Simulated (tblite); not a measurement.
**SnSiH3F2 (SMILES [F][Sn]([F])[SiH3]) at GFN2-xTB**

Aim: the vertical ionisation energy of SnSiH3F2 at GFN2-xTB, from 2 runs. 

The results are computed with tblite 0.8.0.

21 further runs of the same task are left out: 21 set aside as unsound or not needed.

**1. The structure to begin with**

SnSiH3F2 has 7 atoms, charge 0, and is taken as a doublet. SMILES: `[F][Sn]([F])[SiH3]`. The shape comes from GFN2-xTB, which is rough for such elements, and wasn't checked as a minimum.

Bond lengths: F1–Sn2 2.104 Å, Sn2–F3 2.103 Å, Sn2–Si4 2.900 Å, Si4–H5 1.471 Å, Si4–H6 1.471 Å, Si4–H7 1.458 Å. Angles: F1–Sn2–F3 104.0°, F1–Sn2–Si4 80.2°, F3–Sn2–Si4 79.7°, Sn2–Si4–H5 106.0°, Sn2–Si4–H6 106.8°, Sn2–Si4–H7 107.8°, H5–Si4–H6 109.8°, H5–Si4–H7 113.0°, H6–Si4–H7 113.0°.

**2. Energy and gradient at GFN2-xTB**

File molecule.xyz:

```xyz
7

F     -0.292260    -1.802890     1.658290
Sn     1.373290    -0.568740     1.298790
F      2.063810    -1.181340    -0.590680
Si    -0.577460     0.727020    -0.411350
H      0.155430     1.768980    -1.146000
H     -1.572960     1.348000     0.475330
H     -1.149850    -0.291040    -1.284360
```

File script.py:

```python
"""GFN2-xTB energy and gradient with ASE"""
import json
import numpy as np
from ase.io import read
from tblite.ase import TBLite
from ase.units import Hartree
from ase.units import Debye

system = read("molecule.xyz")
start = system.get_positions()

system.calc = TBLite(
    method="GFN2-xTB",
    multiplicity=2,
    accuracy=0.1,
    spin_polarization=1.0,
)
print(f"Energy: {system.get_potential_energy() / Hartree:.6f} Eh")
print(f"Dipole: {np.linalg.norm(system.get_dipole_moment()) / Debye:.4f} D")
print("Charges:", np.round(system.get_charges(), 4))
print("Forces (eV/angstrom):")
for a, F in zip(system, system.get_forces()):
    print(f"{a.symbol:<2} {F[0]:11.6f} {F[1]:11.6f} {F[2]:11.6f}")
json.dump(dict(energy=system.get_potential_energy(), forces=system.get_forces().tolist(), dipole=system.get_dipole_moment().tolist(), charges=system.get_charges().tolist(),
               symbols=system.get_chemical_symbols(), start=start.tolist(), final=system.positions.tolist()), open("results.json", "w"))
```

Run with:

```console
$ python script.py
```

What it wrote:

```text
------------------------------------------------------------
  cycle        total energy    energy error   density error
------------------------------------------------------------
      1     -14.68290940700  -1.4710744E+01   3.6044803E-01
      2     -14.85729882158  -1.7438941E-01   2.7730473E-01
      3     -14.87651919206  -1.9220370E-02   2.1924876E-01
      4     -14.87659546008  -7.6268015E-05   1.8141365E-01
      5     -14.92336988792  -4.6774428E-02   2.4386678E-02
      6     -14.92651577986  -3.1458919E-03   2.0034138E-02
      7     -14.92708964440  -5.7386455E-04   2.1181548E-02
      8     -14.92722559374  -1.3594934E-04   5.3597755E-03
      9     -14.92723043186  -4.8381189E-06   1.1178607E-03
     10     -14.92723141461  -9.8274516E-07   3.9308675E-04
     11     -14.92723176641  -3.5180246E-07   1.5198373E-04
     12     -14.92723177083  -4.4202473E-09   3.3963375E-05
     13     -14.92723177178  -9.5592156E-10   1.3188980E-05
     14     -14.92723177226  -4.7637094E-10   5.4335705E-06
     15     -14.92723177226  -3.7569947E-12   1.7936933E-06
------------------------------------------------------------

 total:                                   0.008 sec
Energy: -14.927232 Eh
Dipole: 6.2737 D
Charges: [-0.442   0.5333 -0.4421  0.4271 -0.0405 -0.0414  0.0056]
Forces (eV/angstrom):
F     0.010477    0.009781   -0.000329
Sn    0.017527   -0.029905    0.023311
F     0.004291   -0.000014    0.003512
Si   -0.066186    0.034499   -0.061133
H     0.006408   -0.007898    0.012701
H     0.014745   -0.007410    0.007738
H     0.012738    0.000948    0.014200
```

Wall time 0.75 s (1 thread of Intel Xeon at 2.70GHz, shared host).

**3. The singlet cation**

File run.py:

```python
import json
import numpy as np
from ase import Atoms
from ase.units import Bohr
from tblite.ase import TBLite
from ase.units import kcal, mol as mol_
from ase.units import Debye

molecule = Atoms(["F", "Sn", "F", "Si", "H", "H", "H"], positions=Bohr * np.array([
    [-0.552291, -3.406968, 3.133714],
    [2.595142, -1.074763, 2.454357],
    [3.900036, -2.232409, -1.116223],
    [-1.091241, 1.373869, -0.777339],
    [0.293720, 3.342888, -2.165626],
    [-2.972464, 2.547351, 0.898244],
    [-2.172902, -0.549986, -2.427089],
]))
start = molecule.get_positions()

molecule.calc = TBLite(method="GFN2-xTB", charge=1, accuracy=0.1, spin_polarization=1.0)
print(f"Energy: {molecule.get_potential_energy() / (kcal / mol_):.6f} kcal/mol")
print(f"Dipole: {np.linalg.norm(molecule.get_dipole_moment()) / Debye:.4f} D")
print("Charges:", np.round(molecule.get_charges(), 4))
print("Forces (eV/angstrom):")
for a, F in zip(molecule, molecule.get_forces()):
    print(f"{a.symbol:<2} {F[0]:11.6f} {F[1]:11.6f} {F[2]:11.6f}")
json.dump(dict(energy=molecule.get_potential_energy(), forces=molecule.get_forces().tolist(), dipole=molecule.get_dipole_moment().tolist(), charges=molecule.get_charges().tolist(),
               symbols=molecule.get_chemical_symbols(), start=start.tolist(), final=molecule.positions.tolist()), open("results.json", "w"))
```

Run with:

```console
$ python run.py
```

What it wrote:

```text
------------------------------------------------------------
  cycle        total energy    energy error   density error
------------------------------------------------------------
      1     -14.16907071711  -1.4196905E+01   3.4171501E-01
      2     -14.23445770746  -6.5386990E-02   3.6479355E-01
      3     -14.46444046473  -2.2998276E-01   2.5067394E-01
      4     -14.33043245917   1.3400801E-01   2.3884473E-01
      5     -14.43508387110  -1.0465141E-01   1.2881338E-01
      6     -14.47127396585  -3.6190095E-02   2.6103862E-02
      7     -14.47124746733   2.6498515E-05   2.5236940E-02
      8     -14.47160457855  -3.5711122E-04   1.6765673E-02
      9     -14.47216289226  -5.5831371E-04   5.4348277E-03
     10     -14.47222404760  -6.1155330E-05   2.4477770E-03
     11     -14.47225274961  -2.8702015E-05   1.0427139E-03
     12     -14.47225858229  -5.8326804E-06   2.7951186E-04
     13     -14.47225888020  -2.9791328E-07   7.8222100E-05
     14     -14.47225890490  -2.4699961E-08   4.5763370E-05
     15     -14.47225890722  -2.3122393E-09   1.2211443E-05
     16     -14.47225890758  -3.6030912E-10   4.8100244E-06
     17     -14.47225890768  -9.8786757E-11   1.1378129E-06
------------------------------------------------------------

 total:                                   0.011 sec
Energy: -9081.479573 kcal/mol
Dipole: 7.6481 D
Charges: [-0.3484  0.6804 -0.3487  0.6247  0.1195  0.119   0.1535]
Forces (eV/angstrom):
F     0.067254    0.453450   -0.306552
Sn    0.669311   -0.557143    0.577863
F    -0.415642    0.325940    0.137703
Si   -1.287845    0.501241   -1.253658
H     0.683741    0.028490    0.165778
H     0.134853   -0.109350    0.686237
H     0.148328   -0.642629   -0.007370
```

Wall time 0.33 s (1 thread of Intel Xeon at 2.70GHz, shared host).

**4. What came out**

At GFN2-xTB:

| quantity | value |
| --- | --- |
| doublet SnSiH3F2: total energy | -14.92723 Eh |
| doublet SnSiH3F2: dipole moment | 6.27 D |
| doublet SnSiH3F2: largest force on an atom | 0.096 eV/Å |
| singlet cation: total energy | -14.47226 Eh |
| singlet cation: largest force on an atom | 1.866 eV/Å |
| vertical ionisation energy (to the singlet cation) | 12.380 eV |

In words: The vertical ionisation energy comes to 12.38 eV (1195 kJ/mol). Only the singlet of the ionised species was computed; a triplet could lie lower. xTB total energies overstate such differences by several eV unless an empirical shift is taken off; none is applied here.
